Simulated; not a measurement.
# CdTe (Cmcm): the structure under pressure, part 2 of 4

The task, for CdTe (Cmcm): follow the structure under pressure.

DFT r2SCAN, scalar-relativistic, plane waves, PAW.

### 3 Cell and atoms relaxed at 14 GPa

It takes the final geometry of step 2.

Contents of input.yaml:

```yaml
crystal:
  lattice:
    - [2.8385518663, -2.8390167524, 0.0]
    - [2.8385518663, 2.8390167524, 0.0]
    - [0.0, 0.0, 5.6793497138]
  atoms:
    - { symbol: Cd, position: [0.2500256347, 0.7499743653, 0.25] }
    - { symbol: Cd, position: [0.7499743653, 0.2500256347, 0.75] }
    - { symbol: Te, position: [0.750020703, 0.249979297, 0.25] }
    - { symbol: Te, position: [0.249979297, 0.750020703, 0.75] }
scf:
  occupations: { method: gaussian, width: 0.08 }
output:
  forces: true
  stress: true
  eigenvalues: true
hamiltonian:
  xc: r2scan
basis:
  ecutwfc: 450
kpoints:
  mp_grid: { grid: [12, 12, 10] }
relax:
  f_tol: 0.005
  max_steps: 60
  cell: { stress_tol: 0.03, p_target: 14 }
```

The run is started by

```
$ dft run input.yaml --threads 1 --pin off --max-ram 2867MiB --backend cpu --events-out ev --progress --plain --runs-dir out
```

Standard output:

```text
Warning: basis.ecutwfc = 450 eV is below the records' recommended 500 eV, and the density's cutoff is lower with it unless basis.ecutrho_ratio is high enough to keep the records' density cutoff: compare with a run at a higher cutoff
Engine: dft, x86_64-unknown-linux-gnu
Pseudopotentials: kind: paw
Pseudopotential: Cd, paw, valence charge 20, recommended cutoff 500 eV (meta_gga), Cd.paw
Pseudopotential: Te, paw, valence charge 16, recommended cutoff 500 eV (meta_gga), Te.paw
Functional definition: r2SCAN
  parameter k0 = 0.174
  parameter k1 = 0.065
  parameter a1 = 4.9479
  exchange = r2scan_x(k0 = k0, k1 = k1, a1 = a1)
  correlation = r2scan_c
Crystal: 4 atoms, lattice volume = 91.536 Å³
Basis set: ecut = 450 eV, 1947 PW (Γ), exchange–correlation on 120×120×160 points (64 copies of the dense FFT grid, shifted against one another)
Bands: 44, of which v1, the nominal top of the filled ones, is band 36 counted from 1 (35 counted from 0)
Symmetry: 8 space group operations
Space group: Cmcm (ITA 63), of the structure as read, at distance tolerance 4.5e-5 Å
k-points: 258 of 1440
Non-local potential: Cd, projectors of the file, l = 0: 3, l = 1: 2, l = 2: 2, l = 3: 1
Non-local potential: Te, projectors of the file, l = 0: 2, l = 1: 2, l = 2: 2, l = 3: 2
PAW form: soft (Blöchl's): semilocal exchange-correlation on the pseudo side does not see the compensation charge
PAW frozen core: Cd, regenerated for the run's functional (the file was generated under x = pbe(κ = 0.804, μ = 0.2195149727645171), c = pbe(β = 0.06672455060314922))
PAW frozen core: Te, regenerated for the run's functional (the file was generated under x = pbe(κ = 0.804, μ = 0.2195149727645171), c = pbe(β = 0.06672455060314922))
PAW one-centre angular grid: Cd, 590 points (default); XC on 160 Gauss nodes
PAW one-centre angular grid: Te, 590 points (default); XC on 160 Gauss nodes
Initial density: superposition of atomic densities (neutral atoms: chi_scale 0, normalization atom), corrected by the library's trained network
Initial wavefunctions: pseudopotential atomic-orbital guess
Functional: x = r2scan, c = r2scan; τ floored in thin density (d = 2e-4 eV/Å³)
SCF iter   1: F=—  HF=-30526.577503 eV  |F-HF|=—  |Δ(HF+E_count)|=         —  Δρ=5.54e-3  dr2=1.62e-2  dr2_τ=2.19e-2  ethr=1.77e-3  ⟨swp⟩=7.2  Hψ=45139  notcnv=0  defer=155
preconditioner: auto → Kerker (q_TF=auto, 2.621 Å⁻¹)  [metal: Δε(μ)=0.009 eV  Ē_g=13.216 eV  σ=0.080 eV  W_gap=0.06  n_scr=28 (ndim 8)  ℏωp=23.3 eV  f_vac=0.007  D(μ)=1.41/eV (n_scr^D=6)]
SCF iter   2: F=—  HF=-30526.630537 eV  |F-HF|=—  |Δ(HF+E_count)|=   5.30e-2  Δρ=3.61e-3  dr2=7.20e-3  dr2_τ=7.90e-4  ethr=2.25e-5  ⟨swp⟩=2.0  Hψ=19480  notcnv=0  defer=644
SCF iter   3: F=—  HF=-30526.633774 eV  |F-HF|=—  |Δ(HF+E_count)|=   3.24e-3  Δρ=7.30e-4  dr2=5.71e-4  dr2_τ=3.07e-5  ethr=1.00e-5  ⟨swp⟩=2.0  Hψ=15369  notcnv=0  defer=644
SCF iter   4: F=—  HF=-30526.633964 eV  |F-HF|=—  |Δ(HF+E_count)|=   1.90e-4  Δρ=2.18e-4  dr2=7.85e-5  dr2_τ=4.82e-7  ethr=7.93e-7  ⟨swp⟩=2.0  Hψ=15193  notcnv=0  defer=644
SCF iter   5: F=—  HF=-30526.633956 eV  |F-HF|=—  |Δ(HF+E_count)|=   8.50e-6  Δρ=2.75e-5  dr2=9.07e-7  dr2_τ=9.86e-8  ethr=1.09e-7  ⟨swp⟩=2.0  Hψ=15378  notcnv=0  defer=644
SCF iter   6: F=-30526.633956 eV  HF=-30526.633956 eV  |F-HF|=6.65e-8  |Δ(HF+E_count)|=   3.50e-8  Δρ=1.25e-5  dr2=7.56e-8  dr2_τ=8.10e-9  ethr=1.39e-10  ⟨swp⟩=10.7  Hψ=56603  notcnv=0
SCF 1 converged in 6 iterations: F = -30526.633956 eV  dr2 = 7.56e-8
relax step   1: F+E_penalty+E_count = -30526.63395597 eV  Δ(F+E_penalty+E_count) = +0.000e0 eV  max|allowed force component| = 3.344e-5 eV/Å  Δτ_max = 0.0000 Å  P = +18.002 GPa  Ω = 91.536 Å³  (6 SCF iters, dr2 threshold 1.00e-7 eV, accepted)
Crystal: 4 atoms, lattice volume = 102.409 Å³
Basis set: ecut = 450 eV, 2181 PW (Γ), exchange–correlation on 120×120×160 points (64 copies of the dense FFT grid, shifted against one another)
Initial density: handed on by an earlier stage of this run
Initial wavefunctions: those handed on with the density
iter 1 solved again at ethr=4.22e-5 eV; its pass at ethr=3.10e-3 eV (dr2=3.04e-2 eV) is discarded
SCF iter   1: F=—  HF=-30526.737799 eV  |F-HF|=—  |Δ(HF+E_count)|=         —  Δρ=6.18e-3  dr2=3.13e-2  dr2_τ=7.34e-1  ethr=4.22e-5  ⟨swp⟩=2.0  Hψ=60913  notcnv=0
preconditioner: auto → LDOS  [metal: Δε(μ)=0.003 eV  Ē_g=12.540 eV  σ=0.080 eV  W_gap=0.02  n_scr=28 (ndim 8)  ℏωp=22.0 eV  f_vac=0.025  D(μ)=1.33/eV (n_scr^D=6)  β→1.0]
SCF iter   2: F=—  HF=-30527.425966 eV  |F-HF|=—  |Δ(HF+E_count)|=   6.88e-1  Δρ=7.59e-3  dr2=4.31e-2  dr2_τ=4.58e-4  ethr=4.22e-5  ⟨swp⟩=2.5  Hψ=23448  notcnv=0
SCF iter   3: F=—  HF=-30527.413186 eV  |F-HF|=—  |Δ(HF+E_count)|=   1.28e-2  Δρ=2.42e-3  dr2=5.80e-3  dr2_τ=6.33e-5  ethr=4.22e-5  ⟨swp⟩=2.1  Hψ=19783  notcnv=0  defer=1
SCF iter   4: F=—  HF=-30527.412226 eV  |F-HF|=—  |Δ(HF+E_count)|=   9.60e-4  Δρ=7.28e-4  dr2=5.59e-4  dr2_τ=3.98e-6  ethr=8.06e-6  ⟨swp⟩=2.6  Hψ=20964  notcnv=0  defer=2
SCF iter   5: F=—  HF=-30527.412132 eV  |F-HF|=—  |Δ(HF+E_count)|=   9.42e-5  Δρ=3.64e-5  dr2=1.26e-6  dr2_τ=4.74e-8  ethr=7.77e-7  ⟨swp⟩=2.0  Hψ=15812  notcnv=0  defer=2
SCF iter   6: F=—  HF=-30527.412129 eV  |F-HF|=—  |Δ(HF+E_count)|=   2.86e-6  Δρ=1.83e-5  dr2=2.83e-7  dr2_τ=1.10e-8  ethr=5.56e-10  ⟨swp⟩=8.3  Hψ=50191  notcnv=0
SCF iter   7: F=-30527.412129 eV  HF=-30527.412129 eV  |F-HF|=2.09e-9  |Δ(HF+E_count)|=   5.10e-8  Δρ=5.42e-6  dr2=2.25e-8  dr2_τ=7.85e-10  ethr=3.93e-10  ⟨swp⟩=2.3  Hψ=40216  notcnv=0
SCF 2 converged in 7 iterations: F = -30527.412129 eV  dr2 = 2.25e-8
relax step   2: F+E_penalty+E_count = -30527.41212861 eV  Δ(F+E_penalty+E_count) = -7.782e-1 eV  max|allowed force component| = 4.908e-5 eV/Å  Δτ_max = 0.0001 Å  P = +6.276 GPa  Ω = 102.409 Å³  energy of the carried Pulay correction = -7.300e-3 eV  (7 SCF iters, dr2 threshold 4.00e-7 eV, rejected (line search))
Crystal: 4 atoms, lattice volume = 94.977 Å³
Basis set: ecut = 450 eV, 1999 PW (Γ), exchange–correlation on 120×120×160 points (64 copies of the dense FFT grid, shifted against one another)
iter 1 solved again at ethr=1.99e-5 eV; its pass at ethr=3.10e-3 eV (dr2=1.43e-2 eV) is discarded
SCF iter   1: F=—  HF=-30526.574169 eV  |F-HF|=—  |Δ(HF+E_count)|=         —  Δρ=4.00e-3  dr2=1.52e-2  dr2_τ=3.00e-1  ethr=1.99e-5  ⟨swp⟩=2.0  Hψ=55962  notcnv=0
preconditioner: auto → Kerker (q_TF=auto, 2.605 Å⁻¹)  [metal: Δε(μ)=0.020 eV  Ē_g=12.979 eV  σ=0.080 eV  W_gap=0.14  n_scr=28 (ndim 8)  ℏωp=22.9 eV  f_vac=0.005  D(μ)=1.45/eV (n_scr^D=6)]
SCF iter   2: F=—  HF=-30526.968057 eV  |F-HF|=—  |Δ(HF+E_count)|=   3.94e-1  Δρ=1.50e-3  dr2=2.10e-3  dr2_τ=3.38e-4  ethr=1.99e-5  ⟨swp⟩=2.4  Hψ=23413  notcnv=0
SCF iter   3: F=—  HF=-30526.968375 eV  |F-HF|=—  |Δ(HF+E_count)|=   3.17e-4  Δρ=1.06e-3  dr2=1.15e-3  dr2_τ=2.09e-5  ethr=2.92e-6  ⟨swp⟩=1.0  Hψ=11484  notcnv=0  defer=1
SCF iter   4: F=—  HF=-30526.968610 eV  |F-HF|=—  |Δ(HF+E_count)|=   2.35e-4  Δρ=3.08e-4  dr2=1.37e-4  dr2_τ=3.36e-6  ethr=1.59e-6  ⟨swp⟩=2.0  Hψ=15627  notcnv=0  defer=1
SCF iter   5: F=—  HF=-30526.968610 eV  |F-HF|=—  |Δ(HF+E_count)|=   1.80e-7  Δρ=9.18e-5  dr2=5.80e-6  dr2_τ=3.48e-7  ethr=1.90e-7  ⟨swp⟩=2.0  Hψ=16004  notcnv=0  defer=1
SCF iter   6: F=—  HF=-30526.968613 eV  |F-HF|=—  |Δ(HF+E_count)|=   3.06e-6  Δρ=3.43e-5  dr2=1.34e-6  dr2_τ=1.23e-8  ethr=8.06e-9  ⟨swp⟩=2.0  Hψ=16320  notcnv=0  defer=1
SCF iter   7: F=—  HF=-30526.968613 eV  |F-HF|=—  |Δ(HF+E_count)|=   6.96e-8  Δρ=2.71e-5  dr2=6.80e-7  dr2_τ=5.71e-9  ethr=1.87e-9  ⟨swp⟩=1.0  Hψ=11468  notcnv=0  defer=1
SCF iter   8: F=—  HF=-30526.968613 eV  |F-HF|=—  |Δ(HF+E_count)|=   4.17e-8  Δρ=1.78e-5  dr2=3.33e-7  dr2_τ=2.71e-9  ethr=9.44e-10  ⟨swp⟩=1.0  Hψ=11342  notcnv=0  defer=1
SCF iter   9: F=—  HF=-30526.968613 eV  |F-HF|=—  |Δ(HF+E_count)|=   3.30e-9  Δρ=7.08e-6  dr2=5.35e-8  dr2_τ=5.94e-10  ethr=4.62e-10  ⟨swp⟩=2.1  Hψ=13464  notcnv=0  defer=1
SCF iter  10: F=—  HF=-30526.968613 eV  |F-HF|=—  |Δ(HF+E_count)|=  4.26e-10  Δρ=2.64e-7  dr2=3.48e-11  dr2_τ=2.45e-12  ethr=7.43e-11  ⟨swp⟩=2.0  Hψ=16010  notcnv=0  defer=1
SCF iter  11: F=-30526.968613 eV  HF=-30526.968613 eV  |F-HF|=1.09e-11  |Δ(HF+E_count)|=  7.28e-11  Δρ=5.93e-8  dr2=1.62e-12  dr2_τ=1.81e-13  ethr=1.00e-12  ⟨swp⟩=6.2  Hψ=49455  notcnv=0
the search or the solves at the SCF's close seem to have found levels that the self-consistency loop had missed (the run counts 1). By its estimate they hold under 1e-12 electrons; where the run keeps them, the occupations were computed again with them
SCF 3 converged in 11 iterations: F = -30526.968613 eV  dr2 = 1.62e-12
relax step   3: F+E_penalty+E_count = -30526.96861339 eV  Δ(F+E_penalty+E_count) = -3.347e-1 eV  max|allowed force component| = 5.209e-5 eV/Å  Δτ_max = 0.0000 Å  P = +13.532 GPa  Ω = 94.977 Å³  energy of the carried Pulay correction = -2.460e-3 eV  (11 SCF iters, accepted)
Crystal: 4 atoms, lattice volume = 94.597 Å³
iter 1 solved again at ethr=6.41e-8 eV; its pass at ethr=3.10e-3 eV (dr2=4.62e-5 eV) is discarded
SCF iter   1: F=—  HF=-30526.935179 eV  |F-HF|=—  |Δ(HF+E_count)|=         —  Δρ=2.45e-4  dr2=5.03e-5  dr2_τ=8.87e-4  ethr=6.41e-8  ⟨swp⟩=3.0  Hψ=50785  notcnv=0
preconditioner: auto → Kerker (q_TF=auto, 2.607 Å⁻¹)  [metal: Δε(μ)=0.001 eV  Ē_g=12.991 eV  σ=0.080 eV  W_gap=0.01  n_scr=28 (ndim 8)  ℏωp=22.9 eV  f_vac=0.009  D(μ)=1.46/eV (n_scr^D=6)]
SCF iter   2: F=—  HF=-30526.936244 eV  |F-HF|=—  |Δ(HF+E_count)|=   1.07e-3  Δρ=8.89e-5  dr2=7.11e-6  dr2_τ=1.03e-6  ethr=6.41e-8  ⟨swp⟩=2.2  Hψ=20749  notcnv=0
SCF iter   3: F=—  HF=-30526.936244 eV  |F-HF|=—  |Δ(HF+E_count)|=   1.08e-7  Δρ=5.91e-5  dr2=3.58e-6  dr2_τ=4.56e-8  ethr=9.87e-9  ⟨swp⟩=1.9  Hψ=18758  notcnv=0
SCF iter   4: F=—  HF=-30526.936245 eV  |F-HF|=—  |Δ(HF+E_count)|=   4.95e-7  Δρ=1.82e-5  dr2=4.68e-7  dr2_τ=9.01e-9  ethr=4.97e-9  ⟨swp⟩=2.8  Hψ=15773  notcnv=0
SCF iter   5: F=-30526.936245 eV  HF=-30526.936245 eV  |F-HF|=7.93e-9  |Δ(HF+E_count)|=   1.59e-8  Δρ=5.48e-6  dr2=1.97e-8  dr2_τ=8.93e-10  ethr=5.56e-10  ⟨swp⟩=5.4  Hψ=43140  notcnv=0
SCF 4 converged in 5 iterations: F = -30526.936245 eV  dr2 = 1.97e-8
relax step   4: F+E_penalty+E_count = -30526.93624490 eV  Δ(F+E_penalty+E_count) = +3.237e-2 eV  max|allowed force component| = 5.024e-5 eV/Å  Δτ_max = 0.0000 Å  P = +13.986 GPa  Ω = 94.597 Å³  energy of the carried Pulay correction = -2.196e-3 eV  (5 SCF iters, dr2 threshold 4.00e-7 eV, accepted)
Initial wavefunctions: pseudopotential atomic-orbital guess (no wavefunctions were taken with the density)
iter 1 solved again at ethr=3.93e-8 eV; its pass at ethr=3.10e-3 eV (dr2=2.83e-5 eV) is discarded
SCF iter   1: F=—  HF=-30526.938289 eV  |F-HF|=—  |Δ(HF+E_count)|=         —  Δρ=2.20e-4  dr2=2.26e-6  dr2_τ=1.00e-5  ethr=3.93e-8  ⟨swp⟩=4.0  Hψ=75335  notcnv=0
preconditioner: auto → Kerker (q_TF=auto, 2.607 Å⁻¹)  [metal: Δε(μ)=0.007 eV  Ē_g=12.991 eV  σ=0.080 eV  W_gap=0.05  n_scr=28 (ndim 8)  ℏωp=22.9 eV  f_vac=0.009  D(μ)=1.46/eV (n_scr^D=6)]
SCF iter   2: F=—  HF=-30526.938473 eV  |F-HF|=—  |Δ(HF+E_count)|=   1.85e-4  Δρ=1.12e-4  dr2=5.96e-7  dr2_τ=2.66e-6  ethr=3.14e-9  ⟨swp⟩=2.0  Hψ=16016  notcnv=0
SCF iter   3: F=—  HF=-30526.938544 eV  |F-HF|=—  |Δ(HF+E_count)|=   7.12e-5  Δρ=1.17e-5  dr2=2.19e-8  dr2_τ=2.70e-8  ethr=8.28e-10  ⟨swp⟩=2.0  Hψ=16020  notcnv=0
SCF iter   4: F=—  HF=-30526.938545 eV  |F-HF|=—  |Δ(HF+E_count)|=   4.87e-7  Δρ=1.76e-6  dr2=1.41e-9  dr2_τ=4.08e-10  ethr=3.04e-11  ⟨swp⟩=2.0  Hψ=16019  notcnv=0
SCF iter   5: F=—  HF=-30526.938545 eV  |F-HF|=—  |Δ(HF+E_count)|=   1.09e-8  Δρ=3.21e-7  dr2=1.37e-10  dr2_τ=6.08e-12  ethr=1.95e-12  ⟨swp⟩=2.1  Hψ=16349  notcnv=0
SCF iter   6: F=-30526.938545 eV  HF=-30526.938545 eV  |F-HF|=2.55e-11  |Δ(HF+E_count)|=  8.00e-11  Δρ=8.56e-8  dr2=5.76e-12  dr2_τ=9.15e-13  ethr=1.00e-12  ⟨swp⟩=6.8  Hψ=51677  notcnv=0
SCF 5 converged in 6 iterations: F = -30526.938545 eV  dr2 = 5.76e-12
relax step   5: F+E_penalty+E_count = -30526.93854492 eV  Δ(F+E_penalty+E_count) = -2.300e-3 eV  max|allowed force component| = 4.719e-5 eV/Å  Δτ_max = 0.0000 Å  P = +13.996 GPa  Ω = 94.597 Å³  stress off target by 7.42e-3 GPa  SCF on the basis re-selected at this cell (its energy is not comparable with the rows above)  (6 SCF iters)
basis re-selected at this cell: Δ(F+E_penalty+E_count) = -2.300e-3 eV, ΔP = +0.010 GPa vs the last step (what re-selecting the basis moved, of the pressure what is left beyond the Pulay correction that the steps carried, after the strain that the cell walked since its last selection, with what the two solves' SCF thresholds leave and, on support functions, any second-order correction that the steps lacked; it is no measure of the basis error at this ecutwfc). This SCF's stress stands 7.42e-3 GPa from its target on what of the cell is left free (relax.cell.stress_tol is 3.00e-2 GPa) and its largest allowed force component is 4.72e-5 eV/Å (relax.f_tol is 5.00e-3 eV/Å): within both
SCF converged after 6 iterations
Free energy (F): -30526.938545 eV
Harris-Foulkes:  -30526.938545 eV  (|F-HF|=2.55e-11)
Internal energy: -30526.933882 eV  (E = F + TS)
E sigma→0 (E₀):  -30526.936213 eV
Entropy (-TS):   -0.004663 eV (-1.166 meV/atom)
Fermi energy:    13.214717 eV
--- Per-component energies (eV) ---
  E_band       = -1273.569379
  E_kinetic    = 1381.058182
  E_local      = -8286.870257  (includes V_loc(G=0)·N_el)
  E_nonlocal   = -550.251781
  E_hartree    = 4381.086383
  E_xc         = -572.169572
  E_vxc        = -721.625847  (∫ρ·V_xc dr)
  E_paw        = -17585.660700  (= ΣΔE_a)
  E_vpaw       = -1906.011071  (= ΣTr[D̂ρ^β])
  E_aug_tail   = -0.000018  (compensation charges beyond the density's cutoff)
  E_vtau       = 47.958539  (kinetic-family band-sum trace: ∫τ·v_τ [+ j·A + Jᵃ·Aᵃ] dr)
  E_ewald      = -9293.566288
  E_core_change = -0.559830  (= ΣΔE_core)
  E_smearing   = -0.004663  (= −TS)
  E_closure    = 0.000000  (closes the sum)
  Σ components = -30526.938545   (vs F -30526.938545, Δ=0.00e0)
--- Forces (eV/Å), atoms counted from 1 ---
  atom   1  Cd     0.00000000     0.00004719     0.00000000
  atom   2  Cd     0.00000000    -0.00004719     0.00000000
  atom   3  Te     0.00000000    -0.00003475     0.00000000
  atom   4  Te     0.00000000     0.00003475     0.00000000
  max |Σ_I F_I| component: 0.00e0 eV/Å
--- Stress (GPa, compression-positive) ---
       13.998893       0.000000      -0.000000
        0.000000      13.996383       0.000000
       -0.000000       0.000000      13.992585
  P = ⅓ Tr σ = 13.9960 GPa (139.960 kbar)
--- Band table (eV; the first three rows and the last of 258) ---
  k-point 0: bands = ["-92.4420", "-92.4419", "-52.6028", "-52.6028", "-52.6025", "-52.6025", "-52.6016", "-52.6008", "-24.1129", "-24.1113", "-24.1105", "-24.1099", "-24.0966", "-24.0949", "-24.0927", "-24.0927", "-24.0873", "-24.0873", "-0.1311", "1.0641", "3.9359", "3.9959", "3.9980", "4.0509", "4.0525", "4.0525", "4.0791", "4.2576", "4.2577", "5.4285", "7.7447", "10.3353", "10.3355", "12.1047", "12.4697", "12.4698", "12.4747", "15.2494", "17.4621", "20.8492", "20.8539", "20.8539", "21.6972", "22.0730"]
  k-point 1: bands = ["-92.4420", "-92.4420", "-52.6028", "-52.6028", "-52.6025", "-52.6025", "-52.6016", "-52.6009", "-24.1128", "-24.1112", "-24.1105", "-24.1098", "-24.0965", "-24.0949", "-24.0926", "-24.0926", "-24.0874", "-24.0874", "-0.0935", "1.0554", "3.9387", "3.9803", "3.9979", "4.0480", "4.0554", "4.0555", "4.0771", "4.2503", "4.2503", "5.2076", "8.0099", "10.3831", "10.3832", "12.2131", "12.2294", "12.4107", "12.4108", "15.6098", "17.4976", "20.4178", "20.8260", "20.8260", "21.2548", "22.2182"]
  k-point 2: bands = ["-92.4420", "-92.4420", "-52.6028", "-52.6028", "-52.6025", "-52.6025", "-52.6016", "-52.6009", "-24.1126", "-24.1109", "-24.1107", "-24.1097", "-24.0964", "-24.0951", "-24.0922", "-24.0922", "-24.0878", "-24.0878", "0.0160", "1.0222", "3.9337", "3.9468", "4.0037", "4.0398", "4.0646", "4.0647", "4.0711", "4.2295", "4.2295", "4.7626", "8.5763", "10.5223", "10.5225", "11.7204", "12.2419", "12.2421", "12.5559", "16.4210", "17.6043", "19.8070", "19.8844", "20.8323", "20.8324", "22.8295"]
  k-point 257: bands = ["-92.4420", "-92.4420", "-52.6031", "-52.6031", "-52.6030", "-52.6030", "-52.6012", "-52.6012", "-24.1133", "-24.1133", "-24.1076", "-24.1076", "-24.0908", "-24.0908", "-24.0908", "-24.0908", "-24.0894", "-24.0894", "1.2954", "1.2954", "3.8506", "3.8506", "4.0514", "4.0514", "4.0514", "4.0514", "4.2565", "4.2565", "5.1978", "5.1978", "8.9026", "8.9026", "8.9026", "8.9026", "9.0622", "9.0622", "16.4182", "16.4182", "18.7268", "18.7268", "20.4334", "20.4334", "20.4335", "20.4335"]
--- Relaxed structure (4 steps of the walk, 3 accepted, 1 SCFs on fresh bases) ---
  F+E_penalty+E_count = -30526.93854492 eV   max|allowed force component| = 4.719e-5 eV/Å   (the final SCF, on the basis selected at the relaxed cell)
  cell:  # Å, volume = 94.5970 Å³
    - [2.870027875710587, -2.870077012163116, -4.85232291688984e-34]
    - [2.870027875710587, 2.870077012163116, -2.4258582543324e-34]
    - [-1.6989169110272026e-33, 2.4270271345161455e-34, 5.7420608166546305]
  atoms:
    - { symbol: Cd, position: [0.2500116984317928, 0.7499883015682072, 0.25] }
    - { symbol: Cd, position: [0.7499883015682072, 0.2500116984317928, 0.7499999999999999] }
    - { symbol: Te, position: [0.7500083770238475, 0.24999162297615235, 0.25] }
    - { symbol: Te, position: [0.24999162297615235, 0.7500083770238475, 0.7499999999999999] }
```

It took 5 min on 1 thread of Intel Xeon at 2.30GHz, shared host; peak memory 1.1 GiB.

Relaxation path:

```csv
step,E - E(step 1) (eV/cell),largest force component (eV/Å),pressure (GPa),volume (Å³)
1,0.0000,0.0000,18.00,91.54
2,-0.7782,0.0000,6.28,102.41
3,-0.3347,0.0001,13.53,94.98
4,-0.3023,0.0001,13.99,94.60
5,-0.3046,0.0000,14.00,94.60
```

Step 1 is the start. Step 5 repeats the geometry before it on a plane-wave basis chosen anew for that cell, so its energy need not be comparable with the rows above. Step 2 was tried and not accepted. The cutoff lies under the recommended one, as the log warns, so the cell and pressures carry a basis error.

Lengths and angles in the start's conventional setting:

«Before» is this run's own start.

|  | before | after | change |
| --- | --- | --- | --- |
| a (Å) | 5.677 | 5.740 | +1.1 % |
| b (Å) | 5.678 | 5.740 | +1.1 % |
| c (Å) | 5.679 | 5.742 | +1.1 % |
| volume (Å³/atom) | 22.88 | 23.65 | +3.3 % |
| shortest distance (Å) | 2.839 | 2.870 | +1.1 % |
| space group (0.01 Å) | Fm-3m | Fm-3m | same |

[end of part 2 of 4]
